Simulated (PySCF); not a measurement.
# C₈H₁₃GeN: NMR shifts in solvents

Aim: compute the NMR shifts of C₈H₁₃GeN (`[CH3][Ge]([CH3])([CH3])[c]1ccncc1`), and see what a dielectric continuum does where one was used.

Computed with PySCF 2.14.0, with density-fitted response routines of our own, on a single molecule, in the gas phase or a continuum. Atoms count from 0, in the outputs and in this text.

### Step 1. Starting geometry

23 atoms, charge 0, multiplicity 1; geometry from: GFN2-xTB.

Bonds of the start (Å): C0–Ge1 1.99, Ge1–C2 1.99, Ge1–C3 1.99, Ge1–C4 1.98, C4–C5 1.39, C5–C6 1.38, C6–N7 1.32, N7–C8 1.32, C8–C9 1.39, C9–C4 1.39, C0–H10 1.09, C0–H11 1.09, C0–H12 1.09, C2–H13 1.09, C2–H14 1.09, C2–H15 1.09, C3–H16 1.09, C3–H17 1.09, C3–H18 1.09, C5–H19 1.08, C6–H20 1.08, C8–H21 1.08, C9–H22 1.08.

### Step 2. Geometry optimisation at PBE0-D3(BJ)/def2-SVP

What the job is given:

```
{"job": {"xc": "PBE0", "basis": "def2-SVP", "d3": "d3bj", "grid": 1, "kind": "geom"}, "charge": 0, "multiplicity": 1}
C     -1.893520    -0.396987     1.659866
Ge    -1.090215    -0.079544    -0.130458
C     -1.739154     1.647338    -0.871336
C     -1.549016    -1.570612    -1.360696
C      0.877394     0.038201     0.084401
C      1.442085     1.011105     0.901193
C      2.819118     1.072238     1.031766
N      3.645278     0.244601     0.414296
C      3.115569    -0.683543    -0.363429
C      1.751567    -0.827510    -0.559851
H     -1.648847     0.409467     2.345004
H     -1.523586    -1.325541     2.085082
H     -2.975020    -0.463311     1.585695
H     -1.283272     1.844370    -1.837397
H     -2.817179     1.624736    -1.001579
H     -1.494371     2.471765    -0.207912
H     -1.195683    -2.522012    -0.972782
H     -1.113307    -1.416915    -2.344044
H     -2.627058    -1.635185    -1.477539
H      0.810370     1.713007     1.428844
H      3.289993     1.818510     1.659981
H      3.823217    -1.342378    -0.851735
H      1.370886    -1.604816    -1.207293
```

Command:

```sh
$ OMP_NUM_THREADS=1 python probes_run.py task.json out
```

This one command runs all jobs of the session in turn.

The program printed:

```text
step   0  E = -2443.24155394  max force = 0.015978
step   1  E = -2443.24486298  max force = 0.003858
step   2  E = -2443.24502094  max force = 0.001400
step   3  E = -2443.24505172  max force = 0.000941
step   4  E = -2443.24502634  max force = 0.001285
step   5  E = -2443.24505907  max force = 0.000404
optimisation converged
```

Run time: 9.8 min. Hardware: 1 thread, shared host.

Along the way:

| step | energy from step 0 (eV) | largest force component (eV/Å) |
| --- | --- | --- |
| 0 | 0.0000 | 0.8216 |
| 1 | -0.0900 | 0.1984 |
| 2 | -0.0943 | 0.0720 |
| 3 | -0.0952 | 0.0484 |
| 4 | -0.0945 | 0.0661 |
| 5 | -0.0954 | 0.0208 |

Close pairs (by a distance rule), those that changed most:

| bond | before (Å) | after (Å) | change (Å) |
| --- | --- | --- | --- |
| Ge1–C3 | 1.987 | 1.953 | -0.034 |
| Ge1–C2 | 1.988 | 1.954 | -0.034 |
| C0–Ge1 | 1.988 | 1.955 | -0.033 |
| Ge1–C4 | 1.983 | 1.962 | -0.021 |
| C0–H12 | 1.086 | 1.100 | +0.014 |
| C2–H14 | 1.086 | 1.100 | +0.014 |
| C2–H15 | 1.086 | 1.100 | +0.014 |
| C0–H10 | 1.086 | 1.100 | +0.014 |

The next job starts from the end point, and lists it.

| at the end point | value |
| --- | --- |
| point group (found at 0.08 Å tolerance) | C1 |
| rotational constants (GHz, main isotopes) | 1.970, 0.618, 0.560 |
| dipole moment (D) | 2.82 |

### Step 3. Nuclear shieldings: PBE0/pcSseg-1 in chloroform

What the job is given:

```
{"job": {"kind": "nmr", "xc": "PBE0", "basis": "pcSseg-1", "solvent": "chloroform", "pop": true}, "charge": 0, "multiplicity": 1}
C     -1.874949    -0.593575     1.587123
Ge    -1.101732    -0.083956    -0.134123
C     -1.767301     1.673100    -0.670539
C     -1.512687    -1.422991    -1.494581
C      0.844299     0.039077     0.079501
C      1.415460     1.005397     0.916715
C      2.801892     1.063120     1.052281
N      3.638157     0.241262     0.422568
C      3.103278    -0.678922    -0.374515
C      1.729794    -0.821316    -0.578256
H     -1.636494     0.157453     2.354802
H     -1.472888    -1.562925     1.916438
H     -2.969599    -0.675419     1.510907
H     -1.340539     1.968993    -1.640087
H     -2.863868     1.659708    -0.760218
H     -1.492093     2.434713     0.074164
H     -1.158321    -2.418700    -1.188733
H     -1.042142    -1.163591    -2.454651
H     -2.600305    -1.480622    -1.649209
H      0.794234     1.718200     1.467682
H      3.259017     1.816227     1.705630
H      3.805925    -1.347873    -0.886277
H      1.365537    -1.602507    -1.251239
```

Method: GIAO PBE0/pcSseg-1 NMR shielding, non-relativistic, IEF-PCM chloroform.

The program printed:

```text
coarse grid: 86112 points
cycle   1  E = -2443.3766274913  dE =  4.630e-01  |g| = 9.879e-01  |ddm| = 4.564e+00
cycle   2  E = -2443.3463128083  dE =  3.031e-02  |g| = 1.035e+00  |ddm| = 1.208e+00
cycle   3  E = -2443.4866790171  dE = -1.404e-01  |g| = 8.525e-02  |ddm| = 6.910e-01
cycle   4  E = -2443.4874572547  dE = -7.782e-04  |g| = 4.095e-02  |ddm| = 7.904e-02
cycle   5  E = -2443.4878123891  dE = -3.551e-04  |g| = 8.879e-03  |ddm| = 3.676e-02
cycle   6  E = -2443.4878278652  dE = -1.548e-05  |g| = 3.460e-03  |ddm| = 1.140e-02
cycle   7  E = -2443.4878307482  dE = -2.883e-06  |g| = 8.765e-04  |ddm| = 3.476e-03
final grid: 183536 points
cycle   8  E = -2443.4879353900  dE =  1.299e-07  |g| = 1.337e-03  |ddm| = 5.259e-03
cycle   9  E = -2443.4879345121  dE =  8.779e-07  |g| = 2.237e-03  |ddm| = 3.379e-03
cycle  10  E = -2443.4879358693  dE = -1.357e-06  |g| = 1.961e-04  |ddm| = 2.158e-03
cycle  11  E = -2443.4879358775  dE = -8.114e-09  |g| = 2.357e-05  |ddm| = 1.619e-04
cycle  12  E = -2443.4879358776  dE = -1.078e-10  |g| = 7.063e-06  |ddm| = 3.090e-05
converged SCF energy = -2443.4879358776

GIAO shielding tensors (ppm)
atom      isotropic    diamagn.    paramagn.     s11        s22        s33       span
  0 C      185.786     253.260     -67.474    180.646    184.590    192.122     11.476
  1 Ge    1346.528    2757.742   -1411.214   1310.997   1335.711   1392.874     81.877
  2 C      186.730     253.309     -66.579    181.497    185.790    192.903     11.406
  3 C      189.592     253.396     -63.804    185.449    189.962    193.365      7.916
  4 C       25.078     264.657    -239.579    -63.753    -50.880    189.867    253.620
  5 C       49.483     257.004    -207.521    -71.397     48.813    171.033    242.429
  6 C       29.862     252.697    -222.836    -81.542     26.381    144.747    226.289
  7 N      -81.993     334.825    -416.818   -377.023   -171.510    302.554    679.577
  8 C       29.770     252.435    -222.664    -81.037     25.744    144.604    225.640
  9 C       50.316     256.249    -205.933    -70.389     50.353    170.985    241.375
 10 H       30.832      31.847      -1.015     25.233     28.549     38.716     13.483
 11 H       31.053      31.562      -0.509     26.036     28.400     38.724     12.688
 12 H       30.967      29.674       1.293     25.878     27.709     39.313     13.434
 13 H       31.045      31.508      -0.463     26.151     28.165     38.819     12.668
 14 H       30.962      29.683       1.278     25.788     27.846     39.251     13.463
 15 H       30.724      31.982      -1.258     25.003     28.452     38.716     13.713
 16 H       30.677      31.759      -1.082     25.847     27.380     38.803     12.956
 17 H       30.766      31.800      -1.034     26.029     27.420     38.849     12.820
 18 H       30.887      29.566       1.321     25.305     28.306     39.049     13.744
 19 H       23.683      35.120     -11.437     19.621     20.634     30.794     11.173
 20 H       22.537      28.869      -6.331     18.208     22.293     27.111      8.903
 21 H       22.566      28.693      -6.127     18.217     22.359     27.124      8.907
 22 H       23.726      35.114     -11.388     19.007     21.218     30.953     11.947
```

Wall time 4 min (1 thread, shared host).

The references, computed at this level on geometries of the same kind, shield at (ppm): 1H TMS 31.25, 13C TMS 185.2, 15N NH3 267.8, 73Ge GeMe4 1330. Their shielding less the atom's gives the shift. The references are single molecules in the same continuum, so shifts against H2O, NH3, PH3, H3PO4 or CFCl3 are not on the usual liquid scales and can be off by tens of ppm. Atoms listed in one row are averaged.

| atoms | environment | σ (ppm) | δ (ppm) |
| --- | --- | --- | --- |
| C4 | substituted aromatic carbon | 25.1 | 160.1 |
| C6, C8 | aromatic CH next to a ring nitrogen | 29.8 | 155.3 |
| C5, C9 | aromatic CH | 49.9 | 135.3 |
| C0, C2, C3 | methyl carbon bonded to Ge | 187.4 | -2.2 |
| H20, H21 | hydrogen on an aromatic CH next to a ring nitrogen | 22.55 | 8.70 |
| H19, H22 | hydrogen on an aromatic CH | 23.70 | 7.54 |
| H10, H11, H12, H13, H14 and 4 more | hydrogen on a methyl carbon bonded to Ge | 30.88 | 0.37 |
| Ge1 | germanium bonded to 4 C | 1347 | -17 |
| N7 | pyridine-type ring nitrogen | -82.0 | 349.8 |

Charges from the same density, by scheme (e):

| atoms | Mulliken | IAO | Hirshfeld | ESP fit |
| --- | --- | --- | --- | --- |
| C0, C2, C3 | -0.56 | -0.69 | -0.21 | -0.75 |
| Ge1 | 0.84 | 0.97 | 0.42 | 0.98 |
| C4 | -0.41 | -0.21 | -0.08 | 0.34 |
| C5, C9 | -0.17 | -0.18 | -0.06 | -0.74 |
| C6, C8 | 0.15 | -0.02 | 0.01 | 0.63 |
| N7 | -0.45 | -0.31 | -0.19 | -0.83 |

Mayer bond orders: C0–Ge1 1.03, Ge1–C2 1.03, Ge1–C3 1.04, Ge1–C4 0.75, C4–C5 1.39, C5–C6 1.42, C6–N7 1.46, N7–C8 1.47, C8–C9 1.41, C9–C4 1.40.

Ring of atoms C4, C5, C6, N7, C8, C9: NICS(0) -6.5, NICS(1) -11.1, NICS(1)zz -27.5 ppm (means of both faces).

### Step 4. Shielding tensors: PBE0/pcSseg-1 in cyclohexane

Same as in step 3 but for these lines:

```diff
@@ -1,2 +1,2 @@
-{"job": {"kind": "nmr", "xc": "PBE0", "basis": "pcSseg-1", "solvent": "chloroform", "pop": true}, "charge": 0, "multiplicity": 1}
+{"job": {"kind": "nmr", "xc": "PBE0", "basis": "pcSseg-1", "solvent": "cyclohexane", "pop": false}, "charge": 0, "multiplicity": 1}
 C     -1.874949    -0.593575     1.587123
```

With the program's defaults for keys left out, this is: GIAO PBE0/pcSseg-1 NMR shielding, non-relativistic, IEF-PCM cyclohexane.

The program printed:

```text
coarse grid: 86112 points
cycle   1  E = -2443.3725979471  dE =  4.668e-01  |g| = 9.896e-01  |ddm| = 4.564e+00
cycle   2  E = -2443.3410066247  dE =  3.159e-02  |g| = 1.040e+00  |ddm| = 1.228e+00
cycle   3  E = -2443.4836764065  dE = -1.427e-01  |g| = 8.810e-02  |ddm| = 7.051e-01
cycle   4  E = -2443.4844444057  dE = -7.680e-04  |g| = 4.703e-02  |ddm| = 8.552e-02
cycle   5  E = -2443.4849172591  dE = -4.729e-04  |g| = 9.706e-03  |ddm| = 4.493e-02
cycle   6  E = -2443.4849368025  dE = -1.954e-05  |g| = 3.828e-03  |ddm| = 1.281e-02
cycle   7  E = -2443.4849404351  dE = -3.633e-06  |g| = 9.440e-04  |ddm| = 3.858e-03
final grid: 183536 points
cycle   8  E = -2443.4850455433  dE =  1.714e-07  |g| = 1.443e-03  |ddm| = 5.400e-03
cycle   9  E = -2443.4850444953  dE =  1.048e-06  |g| = 2.438e-03  |ddm| = 3.778e-03
cycle  10  E = -2443.4850460900  dE = -1.595e-06  |g| = 2.389e-04  |ddm| = 2.420e-03
cycle  11  E = -2443.4850461022  dE = -1.221e-08  |g| = 2.766e-05  |ddm| = 2.098e-04
cycle  12  E = -2443.4850461024  dE = -1.774e-10  |g| = 8.069e-06  |ddm| = 3.824e-05
converged SCF energy = -2443.4850461024

GIAO shielding tensors (ppm)
atom      isotropic    diamagn.    paramagn.     s11        s22        s33       span
  0 C      185.493     253.021     -67.528    180.445    184.314    191.719     11.275
  1 Ge    1347.306    2757.837   -1410.531   1312.232   1336.965   1392.722     80.491
  2 C      186.449     253.074     -66.624    181.306    185.524    192.518     11.213
  3 C      189.395     253.246     -63.851    185.211    189.888    193.086      7.875
  4 C       26.357     264.644    -238.287    -62.609    -47.813    189.493    252.102
  5 C       50.120     257.314    -207.194    -70.468     50.640    170.187    240.655
  6 C       29.705     252.582    -222.878    -82.114     27.018    144.210    226.325
  7 N      -88.192     333.691    -421.883   -392.987   -173.811    302.224    695.211
  8 C       29.612     252.344    -222.732    -81.637     26.400    144.073    225.710
  9 C       50.960     256.524    -205.564    -69.489     52.079    170.290    239.779
 10 H       30.856      31.840      -0.984     25.276     28.578     38.715     13.438
 11 H       31.051      31.531      -0.480     26.046     28.393     38.714     12.668
 12 H       31.003      29.703       1.300     25.932     27.747     39.331     13.399
 13 H       31.042      31.479      -0.437     26.159     28.155     38.812     12.653
 14 H       30.996      29.713       1.283     25.840     27.882     39.266     13.426
 15 H       30.758      31.986      -1.228     25.057     28.496     38.721     13.664
 16 H       30.709      31.779      -1.070     25.895     27.418     38.813     12.918
 17 H       30.789      31.810      -1.021     26.066     27.446     38.855     12.789
 18 H       30.914      29.605       1.309     25.353     28.330     39.058     13.705
 19 H       23.832      35.308     -11.476     19.797     20.749     30.951     11.153
 20 H       22.545      28.828      -6.283     18.265     22.170     27.201      8.937
 21 H       22.574      28.657      -6.083     18.274     22.236     27.212      8.937
 22 H       23.860      35.275     -11.415     19.169     21.329     31.084     11.915
```

Wall time 3.5 min (1 thread, shared host).

Key values: δ C4 158.5, C6 155.2, C5 134.3, C0 -2.3, H20 8.70, H19 7.41 ppm (means over like atoms).

(Part 1 of 2 ends here.)
